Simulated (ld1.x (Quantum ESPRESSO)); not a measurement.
# A TM potential for Tb, from input to tests, part 2 of 2

Do these settings give a usable potential? It is generated, then checked for transferability, scattering, ghosts and hardness.

ld1.x (Quantum ESPRESSO) 7.5; PBEsol, scalar-relativistic. Earlier steps stand in the parts before.

## 3. Transferability test

Tb.test.in

```
 &input
   title='Tb', zed=65., rel=1, dft='PBESOL', iswitch=2,
   config='[Xe] 4f9 5d0 6s1.5 6p0'
 /
 &test
   file_pseudo='Tb.UPF', nconf=8,
   configts(1)='4f9 5d0 6s1.5 6p0',
   configts(2)='4f9 5d0 6s2 6p0',
   configts(3)='4f9 5d0 6s1 6p0',
   configts(4)='4f9 5d0 6s0 6p0',
   configts(5)='4f9 5d0 6s0 6p1',
   configts(6)='4f9 5d0.5 6s1.5 6p0',
   configts(7)='4f10 5d0 6s0 6p0',
   configts(8)='4f8 5d1 6s1 6p0'
 /
```

Run with:

```
$ ld1.x < Tb.test.in > Tb.test.out
```

Tb.test.out, the pseudopotential blocks, each with the warnings that came before it:

```text
     ---------------------- Testing the pseudopotential ----------------------

     Tb
     scalar relativistic calculation

     atomic number is 65.00   valence charge is 11.00
     dft =PBESOL   lsd =0 sic =0 latt =0  beta=0.20 tr2=1.0E-14
     mesh =1263 r(mesh) =  99.54529 xmin = -7.00 dx = 0.01250

     n l     nl             e AE (Ry)        e PS (Ry)    De AE-PS (Ry)
     4 3     4F   1( 9.00)       -0.44870       -0.44859       -0.00011
     3 2     5D   1( 0.00)       -0.29494       -0.29494        0.00000
     1 0     6S   1( 1.50)       -0.45264       -0.45264        0.00000
     2 1     6P   1( 0.00)       -0.23376       -0.23376       -0.00000

     eps = 8.2E-15  iter = 11

     Etot =  -23409.848906 Ry,  -11704.924453 Ha, -318507.220266 eV
     Etotps =  -174.441127 Ry,     -87.220563 Ha,   -2373.392439 eV

     Ekin =     307.649266 Ry,     153.824633 Ha,    4185.781507 eV
     Encl =    -158.659110 Ry,     -79.329555 Ha,   -2158.667160 eV
     Ehrt =      92.238675 Ry,      46.119338 Ha,    1254.971110 eV
     Ecxc =    -108.837963 Ry,     -54.418982 Ha,   -1480.815927 eV
     (Ecc =     -78.871101 Ry,     -39.435550 Ha,   -1073.095992 eV)
     Epseu=    -306.831995 Ry,    -153.415998 Ha,   -4174.661969 eV

     ---------------------- End of pseudopotential test ----------------------

     ---------------------- Testing the pseudopotential ----------------------

     Tb
     scalar relativistic calculation

     atomic number is 65.00   valence charge is 11.00
     dft =PBESOL   lsd =0 sic =0 latt =0  beta=0.20 tr2=1.0E-14
     mesh =1263 r(mesh) =  99.54529 xmin = -7.00 dx = 0.01250

     n l     nl             e AE (Ry)        e PS (Ry)    De AE-PS (Ry)
     4 3     4F   1( 9.00)       -0.22576       -0.22782        0.00206
     3 2     5D   1( 0.00)       -0.09690       -0.09680       -0.00009
     1 0     6S   1( 2.00)       -0.27360       -0.27356       -0.00003
     2 1     6P   1( 0.00)       -0.08480       -0.08502        0.00022

     eps = 6.8E-15  iter = 16

     Etot =  -23410.029872 Ry,  -11705.014936 Ha, -318509.682433 eV
     Etotps =  -174.622148 Ry,     -87.311074 Ha,   -2375.855357 eV
     dEtot_ae =      -0.180966 Ry
     dEtot_ps =      -0.181021 Ry,   Delta E=       0.000055 Ry

     Ekin =     307.437222 Ry,     153.718611 Ha,    4182.896500 eV
     Encl =    -161.102735 Ry,     -80.551367 Ha,   -2191.914368 eV
     Ehrt =      94.579045 Ry,      47.289523 Ha,    1286.813464 eV
     Ecxc =    -108.967902 Ry,     -54.483951 Ha,   -1482.583829 eV
     (Ecc =     -78.871101 Ry,     -39.435550 Ha,   -1073.095992 eV)
     Epseu=    -306.567779 Ry,    -153.283890 Ha,   -4171.067124 eV

     ---------------------- End of pseudopotential test ----------------------

     ---------------------- Testing the pseudopotential ----------------------

     Tb
     scalar relativistic calculation

     atomic number is 65.00   valence charge is 11.00
     dft =PBESOL   lsd =0 sic =0 latt =0  beta=0.20 tr2=1.0E-14
     mesh =1263 r(mesh) =  99.54529 xmin = -7.00 dx = 0.01250

     n l     nl             e AE (Ry)        e PS (Ry)    De AE-PS (Ry)
     4 3     4F   1( 9.00)       -0.69342       -0.69227       -0.00115
     3 2     5D   1( 0.00)       -0.51242       -0.51327        0.00086
     1 0     6S   1( 1.00)       -0.64166       -0.64235        0.00069
     2 1     6P   1( 0.00)       -0.39401       -0.39410        0.00009

     eps = 5.2E-15  iter = 11

     Etot =  -23409.575763 Ry,  -11704.787881 Ha, -318503.503969 eV
     Etotps =  -174.167741 Ry,     -87.083871 Ha,   -2369.672837 eV
     dEtot_ae =       0.273143 Ry
     dEtot_ps =       0.273386 Ry,   Delta E=      -0.000243 Ry

     Ekin =     307.918305 Ry,     153.959153 Ha,    4189.441970 eV
     Encl =    -155.978345 Ry,     -77.989172 Ha,   -2122.193494 eV
     Ehrt =      89.769085 Ry,      44.884543 Ha,    1221.370626 eV
     Ecxc =    -108.701611 Ry,     -54.350805 Ha,   -1478.960758 eV
     (Ecc =     -78.871101 Ry,     -39.435550 Ha,   -1073.095992 eV)
     Epseu=    -307.175176 Ry,    -153.587588 Ha,   -4179.331181 eV

     ---------------------- End of pseudopotential test ----------------------

     ---------------------- Testing the pseudopotential ----------------------

     Tb
     scalar relativistic calculation

     atomic number is 65.00   valence charge is 11.00
     dft =PBESOL   lsd =0 sic =0 latt =0  beta=0.20 tr2=1.0E-14
     mesh =1263 r(mesh) =  99.54529 xmin = -7.00 dx = 0.01250

     n l     nl             e AE (Ry)        e PS (Ry)    De AE-PS (Ry)
     4 3     4F   1( 9.00)       -1.23856       -1.24712        0.00857  !
     3 2     5D   1( 0.00)       -0.99389       -1.00304        0.00915  !
     1 0     6S   1( 0.00)       -1.04021       -1.04926        0.00904  !
     2 1     6P   1( 0.00)       -0.72765       -0.73430        0.00665  !

     eps = 4.5E-16  iter =  7

     Etot =  -23408.736860 Ry,  -11704.368430 Ha, -318492.090118 eV
     Etotps =  -173.324972 Ry,     -86.662486 Ha,   -2358.206373 eV
     dEtot_ae =       1.112045 Ry
     dEtot_ps =       1.116155 Ry,   Delta E=      -0.004110 Ry

     Ekin =     308.685303 Ry,     154.342652 Ha,    4199.877506 eV
     Encl =    -149.968875 Ry,     -74.984438 Ha,   -2040.430492 eV
     Ehrt =      84.523070 Ry,      42.261535 Ha,    1149.994947 eV
     Ecxc =    -108.417452 Ry,     -54.208726 Ha,   -1475.094581 eV
     (Ecc =     -78.871101 Ry,     -39.435550 Ha,   -1073.095992 eV)
     Epseu=    -308.147017 Ry,    -154.073509 Ha,   -4192.553753 eV

     ---------------------- End of pseudopotential test ----------------------

     ---------------------- Testing the pseudopotential ----------------------

     Tb
     scalar relativistic calculation

     atomic number is 65.00   valence charge is 11.00
     dft =PBESOL   lsd =0 sic =0 latt =0  beta=0.20 tr2=1.0E-14
     mesh =1263 r(mesh) =  99.54529 xmin = -7.00 dx = 0.01250

     n l     nl             e AE (Ry)        e PS (Ry)    De AE-PS (Ry)
     4 3     4F   1( 9.00)       -0.79037       -0.80145        0.01108  !
     3 2     5D   1( 0.00)       -0.58444       -0.59073        0.00630  !
     1 0     6S   1( 0.00)       -0.69377       -0.69709        0.00331
     2 1     6P   1( 1.00)       -0.44694       -0.44713        0.00019

     eps = 2.0E-15  iter = 15

     Etot =  -23409.328699 Ry,  -11704.664349 Ha, -318500.142494 eV
     Etotps =  -173.918778 Ry,     -86.959389 Ha,   -2366.285523 eV
     dEtot_ae =       0.520207 Ry
     dEtot_ps =       0.522349 Ry,   Delta E=      -0.002142 Ry

     Ekin =     308.538356 Ry,     154.269178 Ha,    4197.878182 eV
     Encl =    -154.869352 Ry,     -77.434676 Ha,   -2107.104882 eV
     Ehrt =      88.727007 Ry,      44.363504 Ha,    1207.192431 eV
     Ecxc =    -108.615395 Ry,     -54.307697 Ha,   -1477.787731 eV
     (Ecc =     -78.871101 Ry,     -39.435550 Ha,   -1073.095992 eV)
     Epseu=    -307.699394 Ry,    -153.849697 Ha,   -4186.463523 eV

     ---------------------- End of pseudopotential test ----------------------

     ---------------------- Testing the pseudopotential ----------------------

     Tb
     scalar relativistic calculation

     atomic number is 65.00   valence charge is 11.00
     dft =PBESOL   lsd =0 sic =0 latt =0  beta=0.20 tr2=1.0E-14
     mesh =1263 r(mesh) =  99.54529 xmin = -7.00 dx = 0.01250

     n l     nl             e AE (Ry)        e PS (Ry)    De AE-PS (Ry)
     4 3     4F   1( 9.00)       -0.19059       -0.18649       -0.00410
     3 2     5D   1( 0.50)       -0.07945       -0.07871       -0.00073
     1 0     6S   1( 1.50)       -0.26212       -0.26226        0.00014
     2 1     6P   1( 0.00)       -0.08102       -0.08185        0.00083

     eps = 6.9E-15  iter = 17

     Etot =  -23409.939965 Ry,  -11704.969982 Ha, -318508.459185 eV
     Etotps =  -174.531938 Ry,     -87.265969 Ha,   -2374.627986 eV
     dEtot_ae =      -0.091059 Ry
     dEtot_ps =      -0.090811 Ry,   Delta E=      -0.000248 Ry

     Ekin =     307.481986 Ry,     153.740993 Ha,    4183.505548 eV
     Encl =    -161.338271 Ry,     -80.669135 Ha,   -2195.119001 eV
     Ehrt =      94.969122 Ry,      47.484561 Ha,    1292.120732 eV
     Ecxc =    -109.009511 Ry,     -54.504756 Ha,   -1483.149956 eV
     (Ecc =     -78.871101 Ry,     -39.435550 Ha,   -1073.095992 eV)
     Epseu=    -306.635264 Ry,    -153.317632 Ha,   -4171.985309 eV

     ---------------------- End of pseudopotential test ----------------------

     BEWARE! Errors in PS-KS equations
     Warning: n=1, l=0 expected 0 nodes, found 2
     Warning: n=2, l=1 expected 0 nodes, found 4
     Warning: n=3, l=2 expected 0 nodes, found 3
     ---------------------- Testing the pseudopotential ----------------------

     Tb
     scalar relativistic calculation

     atomic number is 65.00   valence charge is 11.00
     dft =PBESOL   lsd =0 sic =0 latt =0  beta=0.20 tr2=1.0E-14
     mesh =1263 r(mesh) =  99.54529 xmin = -7.00 dx = 0.01250

     n l     nl             e AE (Ry)        e PS (Ry)    De AE-PS (Ry)
     4 3     4F   1(10.00)       -0.26119       -0.02351       -0.23768  !
     3 2     5D   1( 0.00)       -0.34935       -0.34935        0.00000
     1 0     6S   1( 0.00)       -0.52947       -0.52947        0.00000
     2 1     6P   1( 0.00)       -0.31611       -0.31611        0.00000

     eps = 2.0E-27  iter =  7

     Etot =  -23409.452635 Ry,  -11704.726317 Ha, -318501.828725 eV
     Etotps =   -79.106173 Ry,     -39.553087 Ha,   -1076.294317 eV
     dEtot_ae =       0.396271 Ry
     dEtot_ps =      95.334954 Ry,   Delta E=     -94.938683 Ry

     Ekin =      -0.235073 Ry,      -0.117536 Ha,      -3.198325 eV
     Encl =       0.000000 Ry,       0.000000 Ha,       0.000000 eV
     Ehrt =       0.000000 Ry,       0.000000 Ha,       0.000000 eV
     Ecxc =     -78.871101 Ry,     -39.435550 Ha,   -1073.095992 eV
     (Ecc =     -78.871101 Ry,     -39.435550 Ha,   -1073.095992 eV)

     ---------------------- End of pseudopotential test ----------------------

     ---------------------- Testing the pseudopotential ----------------------

     Tb
     scalar relativistic calculation

     atomic number is 65.00   valence charge is 11.00
     dft =PBESOL   lsd =0 sic =0 latt =0  beta=0.20 tr2=1.0E-14
     mesh =1263 r(mesh) =  99.54529 xmin = -7.00 dx = 0.01250

     n l     nl             e AE (Ry)        e PS (Ry)    De AE-PS (Ry)
     4 3     4F   1( 8.00)       -1.13323       -1.42541        0.29219  !
     3 2     5D   1( 1.00)       -0.61526       -0.63492        0.01966  !
     1 0     6S   1( 1.00)       -0.69272       -0.69525        0.00253
     2 1     6P   1( 0.00)       -0.42253       -0.41238       -0.01015  !

     eps = 7.0E-15  iter = 12

     Etot =  -23409.229536 Ry,  -11704.614768 Ha, -318498.793315 eV
     Etotps =  -173.694607 Ry,     -86.847303 Ha,   -2363.235514 eV
     dEtot_ae =       0.619369 Ry
     dEtot_ps =       0.746520 Ry,   Delta E=      -0.127151 Ry

     Ekin =     288.270731 Ry,     144.135366 Ha,    3922.123105 eV
     Encl =    -150.875744 Ry,     -75.437872 Ha,   -2052.769074 eV
     Ehrt =      83.331694 Ry,      41.665847 Ha,    1133.785455 eV
     Ecxc =    -107.118927 Ry,     -53.559464 Ha,   -1457.427254 eV
     (Ecc =     -78.871101 Ry,     -39.435550 Ha,   -1073.095992 eV)
     Epseu=    -287.302360 Ry,    -143.651180 Ha,   -3908.947747 eV

     ---------------------- End of pseudopotential test ----------------------
```

1 test gave no usable energy difference (4f10 5d0 6s0 6p0).

The tests as a table, with energies relative to 4f9 5d0 6s1.5 6p0.

| valence configuration | charge | ΔE all-electron (eV) | error AE − PS (meV) |
| --- | --- | --- | --- |
| 4f9 5d0 6s2 6p0 | 0 | -2.462 | +0.7 |
| 4f9 5d0 6s1 6p0 | +1 | 3.716 | -3.3 |
| 4f9 5d0 6s0 6p0 | +2 | 15.130 | -56 |
| 4f9 5d0 6s0 6p1 | +1 | 7.078 | -29 |
| 4f9 5d0.5 6s1.5 6p0 | 0 | -1.239 | -3.4 |
| 4f8 5d1 6s1 6p0 | +1 | 8.427 | -1730 |

## 4. Does it scatter like the atom?

Taken from the files of the generation run. The phase is arctan(r·u′/u) with u = r·R, unwrapped, with energies in Ry. A pole is an energy at which the radial function vanishes at the test radius. The pseudo phase is shifted by a multiple of π to meet the all-electron one at the reference energy. Levels narrower than the energy grid can be missing from the poles. The last column is the largest difference on the grid between −1 and +1 Ry.

| channel | radius (bohr) | reference (Ry) | poles AE | poles PS | window around the reference with phases within 0.05 rad (Ry) | largest difference near zero (rad) |
| --- | --- | --- | --- | --- | --- | --- |
| s | 4.08 | -0.45 | 0.23, 3.79 | 0.19, 1.89, 4.93 | below 0.6 | 0.134 |
| p | 4.08 | -0.23 | 0.94, 4.74 | 0.82, 3.79 | -2.0 to 1.2 | 0.032 |
| d | 4.08 | -0.29 | -0.08, 2.33 | -0.07, 2.81 | below 0.5 | 0.435 |
| f | 4.08 | -0.45 | -0.45, 1.62, 4.51 | -0.45, 2.26 | below 0.2 | 0.595 |

Phases (rad) along the scan:

```csv
E (Ry),f AE,f PS,p AE,p PS
-2.00,1.405,1.406,1.432,1.372
-1.52,1.384,1.385,1.341,1.332
-1.04,1.351,1.353,1.263,1.257
-0.56,1.282,1.287,1.050,1.046
-0.08,-1.943,-1.925,-0.372,-0.379
0.40,-2.391,-2.230,-1.377,-1.397
0.88,-4.215,-3.731,-1.556,-1.588
1.36,-4.629,-4.472,-1.653,-1.722
1.84,-4.771,-4.640,-1.765,-2.049
2.32,-4.925,-4.721,-2.075,-4.113
2.80,-5.725,-4.783,-3.960,-4.545
3.28,-7.553,-4.855,-4.497,-4.650
3.76,-7.750,-4.992,-4.616,-4.709
4.24,-7.824,-5.624,-4.673,-4.763
4.72,-7.875,-7.380,-4.711,-4.858
```

## 5. Plane-wave convergence, by spherical Bessel functions

This step uses the generator's waves and projectors in a separate script. Basis: spherical Bessel functions vanishing at 20 bohr, q² up to the cutoff; potential fixed at the reference.

All-electron valence levels (Ry): 6p -0.2338, 5d -0.2949, 4f -0.4487, 6s -0.4526. The lowest levels of each channel (Ry) by cutoff; the last column sums, over occupied levels, occupation times the distance from the level at 400 Ry. A positive value at high cutoff is not a bound level.

```csv
cutoff (Ry),p #1,d #1,f #1,s #1,Σ f·Δε (mRy)
8,-0.2337,-0.2657,0.0168,-0.4501,4189.4
15,-0.2338,-0.2948,0.0168,-0.4517,4187.0
25,-0.2338,-0.2949,0.0168,-0.4525,4185.8
40,-0.2338,-0.2949,0.0168,-0.4526,4185.6
55,-0.2338,-0.2949,0.0168,-0.4526,4185.6
90,-0.2338,-0.2949,0.0168,-0.4526,4185.5
120,-0.2338,-0.2949,0.0168,-0.4526,4185.4
180,-0.2338,-0.2949,0.0165,-0.4526,4183.6
260,-0.2338,-0.2949,-0.3898,-0.4526,526.7
400,-0.2338,-0.2949,-0.4483,-0.4526,0.0
```

The sum stays within 10 mRy only somewhere over 300 Ry and within 1 mRy only somewhere over 300 Ry. The sum leaves out empty levels, which can need more. Ghost test: no level below the all-electron spectrum of its channel (p, d, f, s tested).

## 6. Outcome

This closing draws on all 2 parts.

```
                                                quantity                                             value
               cutoffs for 10 and 1 mRy, occupied levels                       over 300 Ry and over 300 Ry
                                            bound ghosts                                        none found
                            largest test error (AE − PS)  -1730 meV, for 4f8 5d1 6s1 6p0 (1 test unsolved)
largest phase difference near zero energy, channels read                                         0.595 rad
```

By total energies transferability is poor: the largest error is 1730 meV on 8.4 eV, for 4f8 5d1 6s1 6p0. Of the tests 1 gave no usable energy difference, which is a warning in itself. By its cutoff, over 300 Ry for the looser tolerance, it is very hard. The slowest occupied level is 4f: taken alone it needs over 300 Ry to come within 1 mRy, against 15 Ry for 6s. The Bessel-basis test finds no level below the valence levels. Of the channels read, f scatters worst near zero energy, by up to 0.60 rad. The pseudo curves have a pole with no partner nearby in the atom's: s at 1.89 Ry. At positive energy that is a spurious or a displaced resonance.

The calculation behind this took 2.3 s of wall time on one thread of Arm Neoverse V1. The machine was shared with other jobs, which can slow a run.
